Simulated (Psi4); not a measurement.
**wB97X-V/def2-TZVPP (core potential) run of PbS (SMILES [S][Pb])**

What is the energy change on altering one bond length of PbS at wB97X-V/def2-TZVPP (core potential)? Input form: a Python script.

Program for the calculation: Psi4 1.11.

2 further runs of the same task are left out: 2 set aside as unsound or not needed.

## 1. Starting point

PbS: 2 atoms, total charge 0, spin state singlet. As SMILES, `[S][Pb]`. Geometry: the measured bond length.

Bond lengths: S1–Pb2 2.287 Å.

## 2. A single-point energy at wB97X-V/def2-TZVPP (core potential)

The input, pbs.xyz:

```xyz
2
PbS
S      0.000000     0.000000     0.000000
Pb     0.000000     0.000000     2.286863
```

The input, pbs.py:

```python
import psi4

psi4.set_memory(1600000000)
psi4.set_num_threads(1)
psi4.core.set_output_file('psi4.out', False)

with open('pbs.xyz') as f:
    atoms = ''.join(f.readlines()[2:])
geom = psi4.geometry('0 1\n' + atoms + 'symmetry c1')

options = {'basis': 'def2-TZVPP', 'puream': True, 'e_convergence': 1e-09, 'd_convergence': 1e-08, 'scf_type': 'pk', 'dft_radial_points': 99, 'dft_spherical_points': 590}
psi4.set_options(options)

energy_value = psi4.energy('WB97X-V')
print(f'total energy {energy_value:.8f} hartree = {energy_value * 27.211386:.5f} eV')
```

The run is started by

```
python pbs.py
```

psi4.out:

```text
[...]
    !!!  WARNING: ECP capability is in beta. Please check occupations closely.  !!!
[...]
  Running in c1 symmetry.
[...]
  Nuclear repulsion =   81.452355543747046
[...]
  Multiplicity = 1
[...]
  Nalpha       = 19
  Nbeta        = 19
[...]
    Number of basis functions: 92
[...]
 WARNING: Atomic UHF is not converging! Try casting from a smaller basis or call Rob at CCMST.
   -------------------------
[...]
   @RKS iter   1:  -590.84074214861459   -1.42792e+00   6.88061e-03 DIIS/ADIIS
[...]
   @RKS iter  14:  -591.02007568957617   -6.48015e-12   4.73860e-09 DIIS
[...]
    Orbital Energies [Eh]
    ---------------------
    Doubly Occupied:
       1A    -88.818174     2A     -7.995746     3A     -5.948177
       4A     -5.947254     5A     -5.947254     6A     -5.634904
       7A     -3.476465     8A     -3.476465     9A     -3.464842
      10A     -0.985382    11A     -0.983583    12A     -0.983582
      13A     -0.974446    14A     -0.974446    15A     -0.775161
      16A     -0.573538    17A     -0.340550    18A     -0.333266
      19A     -0.333266
[...]
  @RKS Final Energy:  -591.02007568957617
   => Energetics <=
    Nuclear Repulsion Energy =             81.4523555437470463
    One-Electron Energy =               -1049.1285457780154502
    Two-Electron Energy =                 406.6322756216699190
    DFT Exchange-Correlation Energy =     -30.1253381844269086
    Empirical Dispersion Energy =           0.0000000000000000
    VV10 Nonlocal Energy =                  0.1491771074491502
    Total Energy =                       -591.0200756895762879
[...]
 Multipole Moments:
 ------------------------------------------------------------------------------------
     Multipole            Electronic (a.u.)      Nuclear  (a.u.)        Total (a.u.)
 ------------------------------------------------------------------------------------
 L = 1.  Multiply by 2.5417464519 to convert [e a0] to [Debye]
 Dipole X            :          0.0000001            0.0000000            0.0000001
 Dipole Y            :          0.0000000            0.0000000            0.0000000
 Dipole Z            :         49.0541186          -47.2633245            1.7907941
 Magnitude           :                                                    1.7907941
[...]
```

Standard output:

```text
total energy -591.02007569 hartree = -16082.47541 eV
```

It took 38 s on 1 thread of Intel Xeon at 2.50GHz (Skylake/Cascade Lake), shared host; peak memory 0.66 GiB.

## 3. The distorted shape

The input, pbs.xyz:

```xyz
2
PbS
S      0.000000     0.000000    -0.343037
Pb     0.000000     0.000000     2.286863
```

The input, pbs.py:

```python
import psi4

psi4.set_memory('1600 MB')
psi4.set_num_threads(1)
psi4.core.set_output_file('pbs.out', False)

with open('pbs.xyz') as f:
    atoms = ''.join(f.readlines()[2:])
molecule = psi4.geometry('0 1\n' + atoms + 'symmetry c1\nno_reorient\nno_com')

psi4.set_options({
    'basis': 'def2-TZVPP',
    'puream': True,
    'e_convergence': 1e-09,
    'd_convergence': 1e-08,
    'scf_type': 'pk',
    'dft_radial_points': 99,
    'dft_spherical_points': 590,
})

energy_value, wavefunction = psi4.energy("wb97x-v", molecule=molecule, return_wfn=True)
print('E =', round(energy_value, 9))
```

The run is started by

```
python pbs.py
```

pbs.out:

```text
[...]
    !!!  WARNING: ECP capability is in beta. Please check occupations closely.  !!!
[...]
  Running in c1 symmetry.
[...]
  Nuclear repulsion =   70.827931919784021
[...]
  Multiplicity = 1
[...]
  Nalpha       = 19
  Nbeta        = 19
[...]
    Number of basis functions: 92
[...]
 WARNING: Atomic UHF is not converging! Try casting from a smaller basis or call Rob at CCMST.
   -------------------------
[...]
   @RKS iter   1:  -590.78041695167553   -1.56024e+00   6.77118e-03 ADIIS/DIIS
[...]
   @RKS iter  14:  -590.98259903563064   -5.11591e-12   9.99050e-09 DIIS
[...]
    Orbital Energies [Eh]
    ---------------------
    Doubly Occupied:
       1A    -88.813651     2A     -7.986856     3A     -5.940530
       4A     -5.938194     5A     -5.938194     6A     -5.658352
       7A     -3.499773     8A     -3.499773     9A     -3.487833
      10A     -1.006303    11A     -1.006302    12A     -0.995226
      13A     -0.995226    14A     -0.994691    15A     -0.739446
      16A     -0.595772    17A     -0.328285    18A     -0.303431
      19A     -0.303431
[...]
  @RKS Final Energy:  -590.98259903563064
   => Energetics <=
    Nuclear Repulsion Energy =             70.8279319197840209
    One-Electron Energy =               -1027.7138207635346134
    Two-Electron Energy =                 395.8145483698671683
    DFT Exchange-Correlation Energy =     -30.0613183591330575
    Empirical Dispersion Energy =           0.0000000000000000
    VV10 Nonlocal Energy =                  0.1500597973857396
    Total Energy =                       -590.9825990356306420
[...]
 Multipole Moments:
 ------------------------------------------------------------------------------------
     Multipole            Electronic (a.u.)      Nuclear  (a.u.)        Total (a.u.)
 ------------------------------------------------------------------------------------
 L = 1.  Multiply by 2.5417464519 to convert [e a0] to [Debye]
 Dipole X            :          0.0000006            0.0000000            0.0000006
 Dipole Y            :         -0.0000006            0.0000000           -0.0000006
 Dipole Z            :        -82.1489321           84.7020489            2.5531168
 Magnitude           :                                                    2.5531168
[...]
```

Standard output:

```text
E = -590.982599036
```

It took 38 s on 1 thread of Intel Xeon at 2.50GHz (Skylake/Cascade Lake), shared host; peak memory 0.66 GiB.

## 4. Results

At wB97X-V/def2-TZVPP (core potential):

| quantity | value |
| --- | --- |
| first shape: total energy | -591.02008 Eh |
| first shape: dipole moment | 4.55 D |
| first shape: HOMO energy | -9.07 eV |
| first shape: LUMO energy | -0.62 eV |
| first shape: HOMO–LUMO gap | 8.45 eV |
| distorted shape: total energy | -590.98260 Eh |
| distorted shape: dipole moment | 6.49 D |
| distorted shape: HOMO energy | -8.26 eV |
| distorted shape: LUMO energy | -1.27 eV |
| distorted shape: HOMO–LUMO gap | 6.99 eV |
| energy change with the S1–Pb2 bond stretched from 2.287 to 2.630 Å | 1.020 eV |

What this shows: With the S1–Pb2 bond stretched from 2.287 to 2.630 Å the energy rises by 1.02 eV (24 kcal/mol). The first shape isn't relaxed at this level, so the change isn't measured from a minimum.
